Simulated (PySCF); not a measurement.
# C₃H₄Cl₂F₂SeSi, a complex of two parts: NMR shifts

Wanted: the NMR shifts for `F/C=C(/Cl)[SiH2]F` with `ClC=[Se]`.

Computed with PySCF 2.14.0; each step states its level. No surroundings beyond the atoms listed, unless a continuum is named. Atoms count from 0, parts from 1.

## Step 1: The system as given

13 atoms, charge 0, multiplicity 1; geometry: GFN2-xTB, MD frame. Parts: 1 = atoms 0–8, `F/C=C(/Cl)[SiH2]F`, charge 0; 2 = atoms 9–12, `ClC=[Se]`, charge 0.

## Step 2: NMR shieldings: 375 fs

What the job is given:

```
{"job": {"kind": "nmr", "xc": "PBE0", "basis": "pcSseg-1", "pop": false}, "charge": 0, "multiplicity": 1, "parts": [{"atoms": "0-8", "charge": 0, "multiplicity": 1}, {"atoms": "9-12", "charge": 0, "multiplicity": 1}]}
F      0.830084    -0.738489     1.868324
C      0.907582     0.366245     1.170489
C     -0.252375     0.991769     1.042903
Cl    -0.146312     2.552155     0.295504
Si    -1.821227     0.143184     1.661421
F     -2.796787     1.310330     2.357185
H      1.972941     0.627075     1.089463
H     -2.615791    -0.264577     0.532765
H     -1.427710    -0.689561     2.789541
Cl     0.590751     0.495935    -2.779603
C      0.701672    -1.071435    -2.490702
Se     0.045715    -2.097496    -1.250872
H      1.337276    -1.522439    -3.192370
```

Level: GIAO PBE0/pcSseg-1 NMR shielding, non-relativistic, gas phase.

Started as:

```bash
OMP_NUM_THREADS=1 python cluster_run.py task.json out
```

The driver reads the jobs from task.json and runs them one after another.

What it wrote:

```text
coarse grid: 62408 points
cycle   1  E = -3926.3425907121  dE =  2.161e-01  |g| = 9.410e-01  |ddm| = 3.684e+00
cycle   2  E = -3926.1975507964  dE =  1.450e-01  |g| = 1.193e+00  |ddm| = 1.564e+00
cycle   3  E = -3926.4259209865  dE = -2.284e-01  |g| = 3.045e-01  |ddm| = 1.204e+00
cycle   4  E = -3926.4399850464  dE = -1.406e-02  |g| = 1.313e-01  |ddm| = 3.563e-01
cycle   5  E = -3926.4438617930  dE = -3.877e-03  |g| = 3.745e-02  |ddm| = 1.693e-01
cycle   6  E = -3926.4442369551  dE = -3.752e-04  |g| = 5.362e-03  |ddm| = 4.062e-02
cycle   7  E = -3926.4442410572  dE = -4.102e-06  |g| = 2.477e-03  |ddm| = 5.405e-03
final grid: 126816 points
cycle   8  E = -3926.4442321998  dE =  1.970e-06  |g| = 3.904e-03  |ddm| = 5.548e-03
cycle   9  E = -3926.4442248699  dE =  7.330e-06  |g| = 6.775e-03  |ddm| = 9.198e-03
cycle  10  E = -3926.4442351787  dE = -1.031e-05  |g| = 1.011e-03  |ddm| = 6.492e-03
cycle  11  E = -3926.4442354090  dE = -2.303e-07  |g| = 9.721e-05  |ddm| = 9.537e-04
cycle  12  E = -3926.4442354116  dE = -2.576e-09  |g| = 3.035e-05  |ddm| = 1.252e-04
cycle  13  E = -3926.4442354118  dE = -2.055e-10  |g| = 4.839e-06  |ddm| = 2.824e-05
converged SCF energy = -3926.4442354118

GIAO shielding tensors (ppm)
atom      isotropic    diamagn.    paramagn.     s11        s22        s33       span
  0 F      264.555     474.609    -210.054    180.131    225.203    388.331    208.200
  1 C       19.757     246.823    -227.066    -89.801     69.302     79.771    169.572
  2 C       58.820     258.446    -199.626    -43.257     85.925    133.792    177.049
  3 Cl     818.767    1146.680    -327.914    633.464    814.365   1008.471    375.007
  4 Si     357.820     874.801    -516.981    318.446    341.765    413.250     94.805
  5 F      391.243     463.800     -72.557    356.875    385.989    430.864     73.989
  6 H       24.177      29.414      -5.238     21.968     23.717     26.845      4.877
  7 H       26.267      28.281      -2.014     22.689     26.207     29.905      7.216
  8 H       25.777      27.778      -2.001     21.381     26.151     29.797      8.416
  9 Cl     358.495    1148.383    -789.889   -123.204    429.902    768.786    891.990
 10 C      -59.868     251.910    -311.779   -283.693    -33.146    137.234    420.927
 11 Se    -529.032    3001.153   -3530.185  -3263.884   -227.856   1904.643   5168.527
 12 H       21.551      27.348      -5.797     15.565     17.655     31.434     15.870

== part 1 alone, relaxed ==
coarse grid: 9456 points
cycle   1  E = -1026.6914771956  dE =  6.663e-01  |g| = 6.442e-01  |ddm| = 2.867e+00
cycle   2  E = -1026.6129519415  dE =  7.853e-02  |g| = 9.800e-01  |ddm| = 1.208e+00
cycle   3  E = -1026.7596740980  dE = -1.467e-01  |g| = 5.784e-02  |ddm| = 7.785e-01
cycle   4  E = -1026.7601883760  dE = -5.143e-04  |g| = 2.435e-02  |ddm| = 6.459e-02
cycle   5  E = -1026.7602850585  dE = -9.668e-05  |g| = 1.220e-02  |ddm| = 2.641e-02
cycle   6  E = -1026.7603207826  dE = -3.572e-05  |g| = 2.498e-03  |ddm| = 1.196e-02
cycle   7  E = -1026.7603220404  dE = -1.258e-06  |g| = 7.631e-04  |ddm| = 2.792e-03
final grid: 85416 points
cycle   8  E = -1026.8060435203  dE = -2.701e-05  |g| = 4.865e-03  |ddm| = 1.455e-02
cycle   9  E = -1026.8060402033  dE =  3.317e-06  |g| = 6.173e-03  |ddm| = 8.884e-03
cycle  10  E = -1026.8060483188  dE = -8.116e-06  |g| = 1.005e-03  |ddm| = 5.311e-03
cycle  11  E = -1026.8060484499  dE = -1.311e-07  |g| = 2.805e-04  |ddm| = 9.086e-04
cycle  12  E = -1026.8060484650  dE = -1.504e-08  |g| = 8.930e-05  |ddm| = 3.027e-04
cycle  13  E = -1026.8060484669  dE = -1.917e-09  |g| = 2.601e-05  |ddm| = 1.020e-04
cycle  14  E = -1026.8060484670  dE = -1.542e-10  |g| = 7.163e-06  |ddm| = 2.504e-05
converged SCF energy = -1026.8060484670

GIAO shielding tensors (ppm)
atom      isotropic    diamagn.    paramagn.     s11        s22        s33       span
  0 F      288.175     473.322    -185.146    189.753    289.062    385.710    195.957
  1 C       17.974     246.564    -228.591    -90.039     70.391     73.568    163.607
  2 C       60.498     259.742    -199.244    -37.914     90.051    129.357    167.271
  3 Cl     819.583    1146.062    -326.478    646.355    810.118   1002.277    355.923
  4 Si     363.899     876.654    -512.755    320.271    344.615    426.812    106.541
  5 F      400.356     466.793     -66.438    373.725    388.090    439.253     65.528
  6 H       24.254      28.743      -4.489     21.348     23.080     28.334      6.986
  7 H       26.240      28.239      -1.999     22.653     25.063     31.003      8.350
  8 H       26.235      28.271      -2.036     22.621     25.106     30.977      8.357

== part 2 alone, relaxed ==
coarse grid: 21304 points
cycle   1  E = -2899.6263307100  dE = -6.565e-01  |g| = 6.841e-01  |ddm| = 2.229e+00
cycle   2  E = -2899.5351582345  dE =  9.117e-02  |g| = 7.060e-01  |ddm| = 8.963e-01
cycle   3  E = -2899.6115762223  dE = -7.642e-02  |g| = 4.270e-01  |ddm| = 9.788e-01
cycle   4  E = -2899.6609326941  dE = -4.936e-02  |g| = 6.393e-02  |ddm| = 4.400e-01
cycle   5  E = -2899.6615173295  dE = -5.846e-04  |g| = 1.326e-02  |ddm| = 7.369e-02
cycle   6  E = -2899.6615570367  dE = -3.971e-05  |g| = 5.082e-03  |ddm| = 2.372e-02
cycle   7  E = -2899.6615655750  dE = -8.538e-06  |g| = 7.105e-04  |ddm| = 6.992e-03
final grid: 41400 points
cycle   8  E = -2899.6615580243  dE =  2.383e-07  |g| = 1.216e-03  |ddm| = 2.418e-03
cycle   9  E = -2899.6615564632  dE =  1.561e-06  |g| = 2.694e-03  |ddm| = 3.942e-03
cycle  10  E = -2899.6615583861  dE = -1.923e-06  |g| = 1.950e-04  |ddm| = 2.735e-03
cycle  11  E = -2899.6615583936  dE = -7.538e-09  |g| = 3.155e-05  |ddm| = 1.678e-04
cycle  12  E = -2899.6615583938  dE = -1.987e-10  |g| = 6.606e-06  |ddm| = 2.826e-05
converged SCF energy = -2899.6615583938

GIAO shielding tensors (ppm)
atom      isotropic    diamagn.    paramagn.     s11        s22        s33       span
  0 Cl     302.662    1145.730    -843.068   -286.864    586.848    608.002    894.865
  1 C      -60.565     254.352    -314.917   -292.729      3.172    107.862    400.591
  2 Se    -756.110    2997.060   -3753.170  -3600.996   -444.650   1777.316   5378.311
  3 H       21.035      28.503      -7.468     16.735     16.744     29.625     12.889
```

Wall time 43 s (1 thread of Arm Neoverse V2, shared host); peak memory 1.1 GiB.

The references, computed at this level on geometries of the same kind, shield at (ppm): ¹H TMS 31.72, ¹³C TMS 186.9, ²⁹Si TMS 349.2, ¹⁹F CFCl3 170.9, ⁷⁷Se Me2Se 1758, ³⁵Cl HCl 950. Their shielding less the atom's gives the shift. The references are single molecules in the gas phase, so shifts against H2O, NH3, PH3, H3PO4 or CFCl3 are not on the usual liquid scales and can be off by tens of ppm. Each atom is listed at this fixed geometry, with no averaging over motion; a spectrum would average atoms that exchange fast.

| atoms | environment | σ (ppm) | δ (ppm) |
| --- | --- | --- | --- |
| C10 | carbon bonded to Cl, Se, H | -59.9 | 246.8 |
| C1 | carbon bonded to C, F, H | 19.8 | 167.2 |
| C2 | carbon bonded to C, Cl, Si | 58.8 | 128.1 |
| H12 | hydrogen on a carbon bonded to Cl, Se | 21.55 | 10.17 |
| H6 | hydrogen on a carbon bonded to C, F | 24.18 | 7.54 |
| H8 | hydrogen on a silicon bonded to C, F | 25.78 | 5.94 |
| H7 | hydrogen on a silicon bonded to C, F | 26.27 | 5.45 |
| F0 | fluorine bonded to C | 264.6 | -93.6 |
| F5 | fluorine bonded to Si | 391.2 | -220.3 |
| Cl9 | chlorine bonded to C | 358 | 591 |
| Cl3 | chlorine bonded to C | 819 | 131 |
| Si4 | silicon bonded to C, F, 2 H | 357.8 | -8.7 |
| Se11 | selenium bonded to C | -529 | 2287 |

## Step 3: Shielding tensors: 600 fs

What the job is given:

```
{"job": {"kind": "nmr", "xc": "PBE0", "basis": "pcSseg-1", "pop": false}, "charge": 0, "multiplicity": 1, "parts": [{"atoms": "0-8", "charge": 0, "multiplicity": 1}, {"atoms": "9-12", "charge": 0, "multiplicity": 1}]}
F      0.193835    -1.132058     2.177980
C      0.490661     0.031498     1.586398
C     -0.425927     0.827750     1.184145
Cl     0.094328     2.158904     0.091842
Si    -2.421841     0.541487     1.236645
F     -2.898468     2.052508     1.638956
H      1.585733     0.179311     1.538601
H     -2.973313     0.446114    -0.078758
H     -2.630224    -0.450533     2.283243
Cl     1.045208     0.143042    -2.608041
C      0.474275    -1.565552    -2.739803
Se    -0.329925    -2.354795    -1.434110
H      0.731850    -2.138837    -3.600182
```

Method: GIAO PBE0/pcSseg-1 NMR shielding, non-relativistic, gas phase.

What it wrote:

```text
coarse grid: 62408 points
cycle   1  E = -3926.3339796550  dE = -1.344e-01  |g| = 9.602e-01  |ddm| = 3.582e+00
cycle   2  E = -3926.1570956380  dE =  1.769e-01  |g| = 1.260e+00  |ddm| = 1.578e+00
cycle   3  E = -3926.4202542004  dE = -2.632e-01  |g| = 3.392e-01  |ddm| = 1.210e+00
cycle   4  E = -3926.4392415621  dE = -1.899e-02  |g| = 1.612e-01  |ddm| = 4.004e-01
cycle   5  E = -3926.4456074903  dE = -6.366e-03  |g| = 3.521e-02  |ddm| = 1.862e-01
cycle   6  E = -3926.4458920474  dE = -2.846e-04  |g| = 6.562e-03  |ddm| = 3.494e-02
cycle   7  E = -3926.4458990621  dE = -7.015e-06  |g| = 3.375e-03  |ddm| = 7.739e-03
cycle   8  E = -3926.4459019278  dE = -2.866e-06  |g| = 7.323e-04  |ddm| = 3.547e-03
final grid: 126816 points
cycle   9  E = -3926.4459365968  dE =  1.808e-07  |g| = 1.203e-03  |ddm| = 2.026e-03
cycle  10  E = -3926.4459357151  dE =  8.817e-07  |g| = 2.249e-03  |ddm| = 2.978e-03
cycle  11  E = -3926.4459369060  dE = -1.191e-06  |g| = 2.746e-04  |ddm| = 2.053e-03
cycle  12  E = -3926.4459369260  dE = -1.996e-08  |g| = 4.427e-05  |ddm| = 2.741e-04
cycle  13  E = -3926.4459369265  dE = -4.638e-10  |g| = 1.019e-05  |ddm| = 4.934e-05
converged SCF energy = -3926.4459369265

GIAO shielding tensors (ppm)
atom      isotropic    diamagn.    paramagn.     s11        s22        s33       span
  0 F      284.453     473.115    -188.662    187.811    287.547    378.002    190.191
  1 C       25.484     248.893    -223.408    -72.276     70.660     78.069    150.345
  2 C       54.512     262.883    -208.371    -33.703     80.697    116.542    150.245
  3 Cl     756.115    1148.380    -392.265    557.871    677.954   1032.520    474.649
  4 Si     354.240     875.532    -521.291    310.382    342.045    410.294     99.913
  5 F      392.997     464.360     -71.363    346.833    406.822    425.336     78.503
  6 H       24.152      29.277      -5.125     21.493     23.464     27.498      6.005
  7 H       26.568      29.211      -2.643     23.255     25.818     30.632      7.376
  8 H       25.683      27.458      -1.775     21.926     24.931     30.190      8.264
  9 Cl     191.365    1148.781    -957.417   -492.426    347.186    719.334   1211.760
 10 C      -67.238     258.376    -325.614   -305.379     22.126     81.539    386.918
 11 Se    -828.420    3001.464   -3829.885  -3706.248   -487.093   1708.080   5414.328
 12 H       20.875      27.588      -6.713     13.560     16.905     32.159     18.600
```

Run time: 33 s. Hardware: 1 thread of Arm Neoverse V2, shared host; peak memory 1.1 GiB.

In short: δ C10 254.2, C1 161.4, C2 132.4, F0 -113.5, H12 10.84, H6 7.57 ppm.

## Step 4: Shielding tensors: 825 fs

What the job is given:

```
{"job": {"kind": "nmr", "xc": "PBE0", "basis": "pcSseg-1", "pop": false}, "charge": 0, "multiplicity": 1, "parts": [{"atoms": "0-8", "charge": 0, "multiplicity": 1}, {"atoms": "9-12", "charge": 0, "multiplicity": 1}]}
F     -0.453800    -0.636772     2.479290
C     -0.207640    -0.000205     1.315488
C     -0.895493     1.113438     1.077482
Cl    -0.103185     2.064924    -0.274896
Si    -2.583089     1.821104     1.685429
F     -3.345866     2.216191     0.342176
H      0.605499    -0.384095     0.799966
H     -3.195945     0.606736     2.178983
H     -2.589931     3.100903     2.384457
Cl     1.593663    -0.482724    -2.420531
C      0.661642    -1.926610    -2.701250
Se    -0.670567    -2.421738    -1.523902
H      0.942374    -2.571834    -3.593104
```

Method: GIAO PBE0/pcSseg-1 NMR shielding, non-relativistic, gas phase.

What it wrote:

```text
coarse grid: 62408 points
cycle   1  E = -3926.3091056542  dE = -2.176e-01  |g| = 9.845e-01  |ddm| = 3.515e+00
cycle   2  E = -3925.9512243334  dE =  3.579e-01  |g| = 1.493e+00  |ddm| = 1.795e+00
cycle   3  E = -3926.3835126204  dE = -4.323e-01  |g| = 4.810e-01  |ddm| = 1.538e+00
cycle   4  E = -3926.4324809090  dE = -4.897e-02  |g| = 2.004e-01  |ddm| = 6.133e-01
cycle   5  E = -3926.4428700978  dE = -1.039e-02  |g| = 4.265e-02  |ddm| = 2.282e-01
cycle   6  E = -3926.4432197813  dE = -3.497e-04  |g| = 9.373e-03  |ddm| = 3.851e-02
cycle   7  E = -3926.4432326379  dE = -1.286e-05  |g| = 5.381e-03  |ddm| = 1.091e-02
cycle   8  E = -3926.4432401328  dE = -7.495e-06  |g| = 8.312e-04  |ddm| = 5.027e-03
final grid: 126816 points
cycle   9  E = -3926.4431858090  dE =  6.699e-07  |g| = 1.779e-03  |ddm| = 3.138e-03
cycle  10  E = -3926.4431810769  dE =  4.732e-06  |g| = 4.415e-03  |ddm| = 6.323e-03
cycle  11  E = -3926.4431866774  dE = -5.600e-06  |g| = 4.096e-04  |ddm| = 4.473e-03
cycle  12  E = -3926.4431867194  dE = -4.207e-08  |g| = 5.453e-05  |ddm| = 3.570e-04
cycle  13  E = -3926.4431867201  dE = -7.149e-10  |g| = 1.829e-05  |ddm| = 6.581e-05
converged SCF energy = -3926.4431867201

GIAO shielding tensors (ppm)
atom      isotropic    diamagn.    paramagn.     s11        s22        s33       span
  0 F      266.175     470.307    -204.132    160.435    256.853    381.237    220.802
  1 C       12.983     249.718    -236.735    -94.405     58.542     74.812    169.218
  2 C       47.611     262.330    -214.719    -37.279     65.331    114.782    152.062
  3 Cl     751.422    1149.322    -397.900    537.916    676.364   1039.985    502.069
  4 Si     368.459     876.801    -508.342    322.717    351.829    430.832    108.115
  5 F      388.257     468.115     -79.859    332.957    398.128    433.685    100.728
  6 H       24.340      31.528      -7.187     21.040     24.189     27.792      6.752
  7 H       25.992      27.683      -1.692     22.350     25.170     30.455      8.105
  8 H       26.069      26.685      -0.616     22.754     23.992     31.460      8.707
  9 Cl     191.938    1148.548    -956.610   -461.887    469.360    568.340   1030.227
 10 C      -97.606     257.531    -355.137   -366.596    -12.759     86.537    453.132
 11 Se   -1350.406    3001.000   -4351.406  -4331.235   -998.626   1278.641   5609.876
 12 H       19.254      25.233      -5.979     13.485     16.557     27.721     14.237
```

Wall time 32 s (1 thread of Arm Neoverse V2, shared host); peak memory 0.99 GiB.

In short: δ C10 284.5, C1 173.9, C2 139.3, F0 -95.2, H12 12.46, H6 7.38 ppm.

(Continued in part 2 of 2.)
